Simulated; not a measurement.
# CH₅FOSi: geometry optimisation

Aim: relax CH₅FOSi at this level.

Method: RKS wB97M-V/def2-SVPD; program: unnamed code.

### Step 1. Where the work starts

9 atoms, charge 0, spin multiplicity 1.

Atoms are counted from 1 here; the program's logs count them from 0.

Bond lengths: C1–O2 1.215 Å, C1–H3 1.125 Å, C1–H4 1.122 Å, Si5–F6 1.667 Å, Si5–H7 1.502 Å, Si5–H8 1.495 Å, Si5–H9 1.495 Å. Angles: O2–C1–H3 121.4°, O2–C1–H4 121.6°, H3–C1–H4 117.0°, F6–Si5–H7 105.2°, F6–Si5–H8 108.9°, F6–Si5–H9 108.8°, H7–Si5–H8 110.3°, H7–Si5–H9 110.3°, H8–Si5–H9 113.1°.

Coordinates:

```xyz
9
CH5FOSi
C    -0.1097   -0.2369   -2.0285
O     0.1711    0.7306   -1.3496
H    -0.1287   -0.1798   -3.1514
H    -0.3621   -1.2271   -1.5641
Si    0.1039    0.2453    1.6251
F    -0.3305   -1.1894    0.8955
H     0.0562   -0.0336    3.1002
H    -0.8970    1.2953    1.2634
H     1.4967    0.5956    1.2094
```

### Step 2. Relaxation

input.yaml reads:

```yaml
crystal:
  periodic: [false, false, false]
  atoms:
    - { symbol: C, position_ang: [-0.109679, -0.236875, -2.028469] }
    - { symbol: O, position_ang: [0.171073, 0.730564, -1.349569] }
    - { symbol: H, position_ang: [-0.128655, -0.179788, -3.151367] }
    - { symbol: H, position_ang: [-0.362065, -1.227108, -1.564057] }
    - { symbol: Si, position_ang: [0.103894, 0.245319, 1.625107] }
    - { symbol: F, position_ang: [-0.330474, -1.189444, 0.895475] }
    - { symbol: H, position_ang: [0.056243, -0.033642, 3.100195] }
    - { symbol: H, position_ang: [-0.896994, 1.29532, 1.263372] }
    - { symbol: H, position_ang: [1.496657, 0.595554, 1.209413] }
basis:
  gaussian: { orbitals: def2-SVPD }
hamiltonian:
  xc: { name: wB97M-V }
output:
  forces: true
relax:
  f_tol: 0.003
  max_steps: 120
```

Command:

```bash
$ dft run input.yaml --threads 1 --pin off --max-ram 2560MiB --backend cpu --events-out ev --progress --plain --runs-dir out
```

Standard output:

```text
Warning: RAYON_NUM_THREADS=1 ignored (pool sized by the plan → 1); use --threads N
The last accepted step is kept in <dir> (removed where the run ends without a failure and the disk answers)
Engine: dft, x86_64-unknown-linux-gnu
Functional definition: wB97M-V
  parameter omega = 0.3/bohr
  parameter cx = 0.15
  parameter cx01 = 1.007
  parameter cx10 = 0.259
  parameter css00 = 0.443
  parameter css04 = -1.437
  parameter css10 = -4.535
  parameter css20 = -3.390
  parameter css43 = 4.278
  parameter cos00 = 1.000
  parameter cos10 = 1.358
  parameter cos20 = 2.924
  parameter cos21 = -8.812
  parameter cos60 = -1.390
  parameter cos61 = 9.142
  parameter b = 6.0
  parameter c = 0.01
  gx(w, u) = 1 - cx + cx01*u + cx10*w
  gss(w, u) = css00 + css04*u^4 + css10*w + css20*w^2 + css43*w^4*u^3
  gos(w, u) = cos00 + cos10*w + (cos20 + cos21*u)*w^2 + (cos60 + cos61*u)*w^6
  exchange = spin_sum(e_x_unif_sr(omega)*gx(b97_w, b97_u_x)) + cx*exact_x_sr(omega) + exact_x_lr(omega)
  correlation = spin_sum(e_c_pw_mod_same_spin*gss(b97_w, b97_u_same))
      + integral(e_c_pw_mod_opposite_spin*gos(b97_w_opposite, b97_u_opposite)) + vv10(b, c)
1096 factors; their error is unknown
489 factors; integrals over basis functions are off by at most 5.9e-7 eV
mean field evaluation 1: about -13747.2416 eV, gradient 4.6e1 eV
mean field evaluation 2: about -13744.6753 eV, gradient 6.3e1 eV
mean field evaluation 4: about -13751.1258 eV, gradient 2.8e0 eV
mean field evaluation 8: about -13751.1434 eV, gradient 4.0e-2 eV
mean field evaluation 16: about -13751.1731 eV, gradient 9.6e-6 eV
mean field -13751.17310404 eV, -505.3462906935 hartree, gradient 9.9e-6 eV, S^2 0.000000; 0 other end points of the search recorded, 0 dependent functions left out
the calculation of the forces begins
reference -13751.17316054 eV, -505.3462927698 hartree; 21, 21 occupied and 109, 109 virtual orbitals, 1096 factors
relax step   1: F+E_penalty+E_count = -13751.17310404 eV  Δ(F+E_penalty+E_count) = +0.000e0 eV  max|allowed force component| = 8.326e-1 eV/Å  Δτ_max = 0.0000 Å  (29 SCF iters, accepted)
these checks for a lower state are left out or cut short: starts, cluster_reference, orbital_swaps, neighbouring_geometries, increment
1096 factors; their error is unknown
489 factors; integrals over basis functions are off by at most 5.3e-7 eV
mean field -13751.19474654 eV, -505.3470860406 hartree, gradient 1.7e-5 eV, S^2 0.000000; 0 other end points of the search recorded, 0 dependent functions left out
the calculation of the forces begins
reference -13751.19480201 eV, -505.3470880794 hartree; 21, 21 occupied and 109, 109 virtual orbitals, 1096 factors
relax step   2: F+E_penalty+E_count = -13751.19474654 eV  Δ(F+E_penalty+E_count) = -2.164e-2 eV  max|allowed force component| = 2.100e-1 eV/Å  Δτ_max = 0.1087 Å  (35 SCF iters, accepted)
these checks for a lower state are left out or cut short: starts, cluster_reference, orbital_swaps, neighbouring_geometries, increment
1096 factors; their error is unknown
489 factors; integrals over basis functions are off by at most 5.2e-7 eV
mean field -13751.16582611 eV, -505.3460232346 hartree, gradient 2.1e-5 eV, S^2 0.000000; 0 other end points of the search recorded, 0 dependent functions left out
the calculation of the forces begins
reference -13751.16588172 eV, -505.3460252781 hartree; 21, 21 occupied and 109, 109 virtual orbitals, 1096 factors
relax step   3: F+E_penalty+E_count = -13751.16582611 eV  Δ(F+E_penalty+E_count) = +2.892e-2 eV  max|allowed force component| = 1.053e0 eV/Å  Δτ_max = 0.0577 Å  (34 SCF iters, rejected (line search))
these checks for a lower state are left out or cut short: starts, cluster_reference, orbital_swaps, neighbouring_geometries, increment
1096 factors; their error is unknown
489 factors; integrals over basis functions are off by at most 5.4e-7 eV
mean field evaluation 32: about -13751.1590 eV, gradient 1.8e0 eV
mean field -13751.19980577 eV, -505.3472719640 hartree, gradient 1.7e-5 eV, S^2 0.000000; 0 other end points of the search recorded, 0 dependent functions left out
the calculation of the forces begins
reference -13751.19986142 eV, -505.3472740090 hartree; 21, 21 occupied and 109, 109 virtual orbitals, 1096 factors
relax step   4: F+E_penalty+E_count = -13751.19980577 eV  Δ(F+E_penalty+E_count) = -5.059e-3 eV  max|allowed force component| = 9.618e-2 eV/Å  Δτ_max = 0.0289 Å  (36 SCF iters, accepted)
these checks for a lower state are left out or cut short: starts, cluster_reference, orbital_swaps, neighbouring_geometries, increment
1096 factors; their error is unknown
489 factors; integrals over basis functions are off by at most 5.5e-7 eV
mean field -13751.20041316 eV, -505.3472942854 hartree, gradient 1.7e-5 eV, S^2 0.000000; 0 other end points of the search recorded, 0 dependent functions left out
the calculation of the forces begins
reference -13751.20046886 eV, -505.3472963321 hartree; 21, 21 occupied and 109, 109 virtual orbitals, 1096 factors
relax step   5: F+E_penalty+E_count = -13751.20041316 eV  Δ(F+E_penalty+E_count) = -6.074e-4 eV  max|allowed force component| = 1.065e-1 eV/Å  Δτ_max = 0.0231 Å  (36 SCF iters, accepted)
these checks for a lower state are left out or cut short: starts, cluster_reference, orbital_swaps, neighbouring_geometries, increment
1096 factors; their error is unknown
489 factors; integrals over basis functions are off by at most 5.4e-7 eV
mean field -13751.20100171 eV, -505.3473159142 hartree, gradient 1.7e-5 eV, S^2 0.000000; 0 other end points of the search recorded, 0 dependent functions left out
the calculation of the forces begins
reference -13751.20105748 eV, -505.3473179636 hartree; 21, 21 occupied and 109, 109 virtual orbitals, 1096 factors
relax step   6: F+E_penalty+E_count = -13751.20100171 eV  Δ(F+E_penalty+E_count) = -5.885e-4 eV  max|allowed force component| = 7.310e-2 eV/Å  Δτ_max = 0.0127 Å  (36 SCF iters, accepted)
these checks for a lower state are left out or cut short: starts, cluster_reference, orbital_swaps, neighbouring_geometries, increment
1096 factors; their error is unknown
489 factors; integrals over basis functions are off by at most 5.5e-7 eV
mean field -13751.20120115 eV, -505.3473232434 hartree, gradient 1.7e-5 eV, S^2 0.000000; 0 other end points of the search recorded, 0 dependent functions left out
the calculation of the forces begins
reference -13751.20125694 eV, -505.3473252935 hartree; 21, 21 occupied and 109, 109 virtual orbitals, 1096 factors
relax step   7: F+E_penalty+E_count = -13751.20120115 eV  Δ(F+E_penalty+E_count) = -1.994e-4 eV  max|allowed force component| = 1.599e-2 eV/Å  Δτ_max = 0.0091 Å  (37 SCF iters, accepted)
these checks for a lower state are left out or cut short: starts, cluster_reference, orbital_swaps, neighbouring_geometries, increment
1096 factors; their error is unknown
489 factors; integrals over basis functions are off by at most 5.5e-7 eV
mean field evaluation 64: about -13751.2012 eV, gradient 1.8e-5 eV
mean field -13751.20121033 eV, -505.3473235806 hartree, gradient 1.8e-5 eV, S^2 0.000000; 0 other end points of the search recorded, 0 dependent functions left out
the calculation of the forces begins
reference -13751.20126611 eV, -505.3473256304 hartree; 21, 21 occupied and 109, 109 virtual orbitals, 1096 factors
relax step   8: F+E_penalty+E_count = -13751.20121033 eV  Δ(F+E_penalty+E_count) = -9.176e-6 eV  max|allowed force component| = 2.632e-3 eV/Å  Δτ_max = 0.0036 Å  (28 SCF iters, accepted)
1096 factors; their error is unknown
489 factors; integrals over basis functions are off by at most 5.5e-7 eV
mean field -13751.20121033 eV, -505.3473235806 hartree, gradient 1.9e-5 eV, S^2 0.000000; 1 other end points of the search recorded, 0 dependent functions left out
the calculation of the forces begins
reference -13751.20126611 eV, -505.3473256304 hartree; 21, 21 occupied and 109, 109 virtual orbitals, 1096 factors
Total energy: -13751.20126611 eV, -505.3473256304 hartree
Atom 0 at    -0.112508    -0.244720    -1.980711 Å, force     0.000639     0.002241     0.002632 eV/Å
Atom 1 at     0.171317     0.696137    -1.284345 Å, force    -0.000514    -0.001862    -0.001027 eV/Å
Atom 2 at    -0.114836    -0.159598    -3.088543 Å, force     0.000288     0.000148    -0.002116 eV/Å
Atom 3 at    -0.380871    -1.226686    -1.539725 Å, force    -0.000481    -0.000757     0.000378 eV/Å
Atom 4 at     0.105917     0.251377     1.582289 Å, force     0.000016     0.000005    -0.000214 eV/Å
Atom 5 at    -0.316948    -1.169298     0.847053 Å, force     0.000013    -0.000099    -0.000272 eV/Å
Atom 6 at     0.052154    -0.042265     3.036397 Å, force     0.000168     0.000092     0.000276 eV/Å
Atom 7 at    -0.887893     1.287645     1.238729 Å, force    -0.000097     0.000090     0.000246 eV/Å
Atom 8 at     1.483667     0.607308     1.188957 Å, force    -0.000032     0.000142     0.000097 eV/Å
Dipole moment:    -0.029846    -0.084257    -0.280289 e Å
```

Run time: 1.7 min. Hardware: 1 thread of Intel Xeon Platinum 8375C at 2.90GHz (Ice Lake), shared host; peak memory 0.4 GiB.

Energy and force along the way: (the energy doesn't fall at every step)

```csv
step,energy from step 1 (eV),largest force component (eV/Å)
1,0.0000,0.8326
2,-0.0216,0.2100
3,0.0073,1.0532
4,-0.0267,0.0962
5,-0.0273,0.1065
6,-0.0279,0.0731
7,-0.0281,0.0160
8,-0.0281,0.0026
```

Bonds that changed most:

```csv
bond,before (Å),after (Å),change (Å)
Si5–H9,1.495,1.476,-0.019
Si5–H8,1.495,1.476,-0.019
Si5–H7,1.502,1.484,-0.018
C1–H3,1.125,1.111,-0.013
C1–H4,1.122,1.109,-0.013
Si5–F6,1.667,1.655,-0.013
C1–O2,1.215,1.204,-0.010
```

### Step 3. What came out

| quantity | value |
| --- | --- |
| energy gained | 0.0281 eV |
| root mean square move | 0.051 Å |
| dipole moment | 1.41 D |

In words: Bond lengths: C1–O2 1.204 Å, C1–H3 1.111 Å, C1–H4 1.109 Å, Si5–F6 1.655 Å, Si5–H7 1.484 Å, Si5–H8 1.476 Å, Si5–H9 1.476 Å. Angles: O2–C1–H3 121.1°, O2–C1–H4 121.2°, H3–C1–H4 117.6°, F6–Si5–H7 104.8°, F6–Si5–H8 109.1°, F6–Si5–H9 109.1°, H7–Si5–H8 110.0°, H7–Si5–H9 110.0°, H8–Si5–H9 113.4°. No frequencies were computed here.
